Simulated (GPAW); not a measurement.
Runs of GPAW 26.7.0 on SnSe. Symmetry: F-43m, No. 216, cubic system. Conventional cell: a = 6.782 Å, b = 6.782 Å, c = 6.782 Å, α = 90.00°, β = 90.00°, γ = 90.00°. Sn (site symmetry -43m) is surrounded by 4 Se at 2.94 Å. Se (site symmetry -43m) is surrounded by 4 Sn at 2.94 Å. The cell was built by a generator and needn't be a form met in nature.

| level | gap on the mesh (eV) | pressure (GPa) | relaxed volume (Å³/atom) |
| --- | --- | --- | --- |
| PBEsol+D3 | none | 0.0 | (a) |
| PBEsol+D3(BJ)+ATM | none | 0.0 | 36.57 |
| PBEsol+D4 | none | 0.0 | (b) |
| PBEsol | none | 0.1 | 36.69 |
| PBEsol+D3(BJ) | none | 0.0 | 36.53 |

Alike in all rows: task relaxation of cell and atoms; potentials or basis PAW data sets generated in the run's folder for this functional, pw; no spin polarisation; cell relaxed; k mesh 7 × 7 × 7; cutoff (eV) 600; smearing fermi-dirac 0.05 eV.

Task: Fill in the values left out.

Result: (a) 36.64; (b) 36.05.

Caveats: the real-space grid changes only in steps as the cell moves; pairwise dispersion overbinds metals, which lowers pressure and volume (some runs).

A k mesh can miss the band edges, and the runs leave out spin-orbit coupling on Se, Sn.

A gap of «none» marks a metal or a gap under the smearing width.

Timing: 5 timed runs behind this (inputs of 2 atoms) needed 60 s to 2.3 min of wall time each (median 77 s), on one thread of Arm Neoverse V1. For example: PBEsol cell relaxation, 60 s; PBEsol+D3 cell relaxation, 61 s; PBEsol+D3(BJ) cell relaxation, 77 s; PBEsol+D4 cell relaxation, 2.3 min. The times give a sense of scale, and aren't a controlled comparison. The hosts were shared, so the times are rough.
